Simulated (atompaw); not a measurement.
**Pseudopotential generation for Si: PAW (atompaw), PBEsol**

Task: generate the file, and judge it by its logarithmic derivatives, its ghosts and its cutoff.

The numbers are computed with atompaw 4.2.0.5 (PBEsol, scalar-relativistic, spin-unpolarised reference atom).

## (1) The design

Typed settings, in words:

- element: silicon (Si, Z = 14)
- type: PAW
- frozen core: [Ne]
- valence charge: 4
- reference configuration: 3s2 3p2
- partial waves: 3s (bound): rc 2.35 bohr; 3s channel at 0.54 Ry: rc 1.65 bohr; 3p (bound): rc 2.35 bohr; 3p channel at 4 Ry: rc 2.35 bohr
- local potential: vpsmatchnc scheme with l = 2 at 1 Ry, radius 1.55 bohr
- core correction: smooth core density matched at 1.20 bohr
- augmentation charge: sinc compensation charge, radius 1.80 bohr; PAW radius 2.35 bohr; waves and projectors: custom polynom2 7 10 vanderbiltortho

The outer shells as boxes (Hund's rule for the drawing; the calculation is spin-unpolarised):

```
[Ne] core
3s [↑↓]
3p [↑ ][↑ ][  ]
```

The nodes and maxima of the atom's own shells, from an earlier all-electron run, set the scale for the radii.

All-electron outer shells of the reference configuration (PBEsol, scalar-relativistic, ld1.x):

```
shell  level (eV)  outermost node (bohr)  outermost maximum (bohr)
   2s     -139.13                   0.15                      0.45
   2p      -95.42                      –                      0.39
   3s      -10.77                   0.72                      1.80
   3p       -4.06                   0.72                      2.17
```

## (2) Generation

Si.input reads:

```
Si 14
GGA-PBESOL scalarrelativistic loggrid 1500 logderivrange -3 5 201
3 3 0 0 0 0
3 1 2
0 0 0
c
c
v
c
v
1
2.35 1.80 1.55 1.20
y
0.54
n
y
4
n
custom polynom2 7 10 vanderbiltortho sinc
2 1 vpsmatchnc
2.35
1.65
2.35
2.35
PWSCFOUT
UPFDX 0.0125d0 UPFXMIN -7.d0 UPFZMESH 14.d0
END
```

On the command line:

```sh
$ atompaw < Si.input > Si.log
```

Output in the file Si (summary file):

```text
 Completed calculations for Si (AE)

 Exchange-correlation type: GGA, Perdew-Burke-Ernzerhof modified (PBEsol)

 Radial integration grid is logarithmic 
 r0 =   5.6515946E-04 h =   7.9122324E-03   n =      1500 rmax =   8.0000000E+01

 Scalar relativistic calculation

 AEatom converged in  31 iterations
   nz     =  14.00
   delta  =       5.093233140002E-17

 All Electron Orbital energies:         
  n  l      occupancy      energy
  1  0      2.0000000E+00 -1.3099908E+02
  2  0      2.0000000E+00 -1.0225713E+01
  3  0      2.0000000E+00 -7.9148432E-01
  2  1      6.0000000E+00 -7.0135925E+00
  3  1      2.0000000E+00 -2.9819808E-01

 Total energy
   Total                    :     -578.59721780146742

 ---
 Completed calculations for Si (SC)

 Exchange-correlation type: GGA, Perdew-Burke-Ernzerhof modified (PBEsol)

 Radial integration grid is logarithmic 
 r0 =   5.6515946E-04 h =   7.9122324E-03   n =      1500 rmax =   8.0000000E+01

 Scalar relativistic calculation

 SCatom converged in   2 iterations
   nz     =  14.00
   delta  =       4.149120166039E-17

 Valence Electron Orbital energies:         
  n  l      occupancy      energy
   3  0      2.0000000E+00 -7.9148432E-01
   3  1      2.0000000E+00 -2.9819808E-01

 Total energy
   Total                    :     -578.59721780122482
   Valence                  :      -45.21484386493677

 PAW parameters: 
       lmax =            1
         rc =    2.3651734662534314     
        irc =         1055
   rc_shape =    1.8071693109227713     
    rc_vloc =    1.5548491890057996     
    rc_core =    1.2069329439903318     
   Vloc: VPS match (norm-conservation) with l= 2;e=   1.0000E+00
   Projector type: improved polynomial pseudization + Vanderbilt ortho.
   Sinc^2 compensation charge shape zeroed at   1.8072E+00

 Number of basis functions     4
 No.   n  nodes  l      Energy         Cp coeff         Occ
  1    3    2    0   -0.7914843E+00  0.1086633E+03  0.2000000E+01
  2  999    3    0    0.5400000E+00  0.1360106E+00  0.0000000E+00
  3    3    1    1   -0.2981981E+00  0.3075243E+01  0.2000000E+01
  4  999    2    1    0.4000000E+01  0.6871107E+00  0.0000000E+00

 Eigenvalues of overlap operator (in the basis of projectors):
    1        9.60370178E-04
    2        2.59635458E+00
    3        3.85531952E+01
    4        8.84678643E+04

 Orbital leakage outside PAW augmentation regions
   orb  is_core?  %out_of_sphere
   1 0    T           0.00
   2 0    T           0.00
   3 0    F          35.20
   2 1    T           0.01
   3 1    F          57.94

 Summary of PAW energies
   Total valence energy     :    -45.21483774649904
   Smooth energy            :      2.46736384487638
   One center               :    -47.68220159137542
   Smooth kinetic           :      2.48716547381324
   Vloc energy              :     -1.37893296915052
   Smooth exch-corr         :     -4.39671787265670
   One-center xc            :    -35.78637624835962
```

It took 1.4 s on 1 thread of Intel Xeon 6975P-C, shared host.

All-electron and pseudo partial waves u(r) = r·R(r), from the program's wave files:

```csv
r (bohr),3p AE,3p PS
0.090,-0.0877,0.0025
0.181,-0.1979,0.0102
0.271,-0.2531,0.0228
0.362,-0.2538,0.0404
0.452,-0.2152,0.0626
0.542,-0.1524,0.0891
0.633,-0.0759,0.1201
0.723,0.0049,0.1543
0.813,0.0855,0.1917
0.904,0.1637,0.2320
0.994,0.2357,0.2737
1.085,0.3021,0.3169
1.175,0.3610,0.3596
1.265,0.4133,0.4016
1.356,0.4595,0.4423
1.446,0.4988,0.4799
1.537,0.5321,0.5143
1.627,0.5592,0.5443
1.717,0.5808,0.5695
1.808,0.5976,0.5900
1.898,0.6097,0.6052
1.988,0.6178,0.6155
2.079,0.6222,0.6213
2.169,0.6234,0.6231
2.260,0.6217,0.6216
2.350,0.6175,0.6175
```

## (3) Logarithmic derivatives

Taken from the files of the generation run. The phase is arctan(r·u′/u) with u = r·R, unwrapped, with energies in Ry. A pole is an energy at which the radial function vanishes at the test radius. The pseudo phase is shifted by a multiple of π to meet the all-electron one at the reference energy. Levels narrower than the energy grid can be missing from the poles. The last column is the largest difference on the grid between −1 and +1 Ry.

| channel | radius (bohr) | reference (Ry) | poles AE | poles PS | window around the reference with phases within 0.05 rad (Ry) | largest difference near zero (rad) |
| --- | --- | --- | --- | --- | --- | --- |
| s | 2.37 | -0.79 | 0.62 | -2.86, 0.62 | -2.8 to 3.7 | 0.000 |
| p | 2.37 | -0.30 | 1.52 | 1.51 | below 4.9 | 0.002 |

Phases (rad) along the scan:

```csv
E (Ry),p AE,p PS,s AE,s PS
-3.00,1.287,1.285,1.243,4.364
-2.52,1.250,1.248,1.180,1.186
-2.04,1.196,1.194,1.066,1.069
-1.56,1.105,1.103,0.800,0.802
-1.08,0.923,0.921,-0.048,-0.048
-0.60,0.433,0.432,-1.055,-1.055
-0.12,-0.640,-0.640,-1.385,-1.385
0.36,-1.218,-1.220,-1.523,-1.523
0.84,-1.429,-1.432,-1.605,-1.605
1.32,-1.538,-1.540,-1.666,-1.666
1.80,-1.609,-1.612,-1.722,-1.721
2.28,-1.668,-1.671,-1.784,-1.782
2.76,-1.726,-1.728,-1.864,-1.858
3.24,-1.794,-1.795,-1.989,-1.971
3.72,-1.889,-1.889,-2.230,-2.175
4.20,-2.054,-2.055,-2.810,-2.625
4.68,-2.430,-2.448,-3.714,-3.455
```

## (4) Plane-wave convergence, by spherical Bessel functions

This step uses the generator's waves and projectors in a separate script. Basis: spherical Bessel functions vanishing at 20 bohr, q² up to the cutoff; potential fixed at the reference.

All-electron valence levels (Ry): 3s -0.7915, 3p -0.2982. The lowest levels of each channel (Ry) by cutoff; the last column sums, over occupied levels, occupation times the distance from the level at 400 Ry. A positive value at high cutoff is not a bound level.

```csv
cutoff (Ry),s #1,s #2,p #1,d #1,f #1,Σ f·Δε (mRy)
8,-0.7902,-0.0218,-0.2954,0.0570,0.1098,8.1
10,-0.7912,-0.0223,-0.2961,0.0570,0.1098,4.8
12,-0.7914,-0.0225,-0.2970,0.0569,0.1098,2.4
15,-0.7914,-0.0226,-0.2979,0.0569,0.1098,0.6
18,-0.7915,-0.0226,-0.2981,0.0568,0.1098,0.2
21,-0.7915,-0.0226,-0.2982,0.0568,0.1098,0.1
400,-2.8754,-0.7915,-0.2982,0.0567,0.1098,0.0
```

The sum stays within 10 mRy from 8 Ry and within 1 mRy from 15 Ry. The sum leaves out empty levels, which can need more. Ghost test: ghost state, bound below the all-electron valence or empty levels of the same l: s at -39.1 eV.

## (5) Outcome

| quantity | value |
| --- | --- |
| cutoffs for 10 and 1 mRy, occupied levels | 8 Ry and 15 Ry |
| bound ghosts | s at -39.12 eV |
| largest phase difference near zero energy, channels read | 0.002 rad |
| lowest eigenvalue of the overlap (Bessel basis) | 0.123 (s) |
| share of valence orbitals outside the PAW sphere | 3s 35 %, 3p 58 % |
| UPF file | written |

In words: A bound ghost (s) makes it unfit for use: electrons can fall into a state that the atom doesn't have. It counts as soft on the atom, with 8 Ry needed at the looser tolerance. The slowest occupied level is 3p: taken alone it needs 15 Ry to come within 1 mRy, against 10 Ry for 3s. Near zero energy the phases of the channels with partial waves agree within 0.002 rad. The pseudo curves have a pole with no partner nearby in the atom's: s at -2.86 Ry.
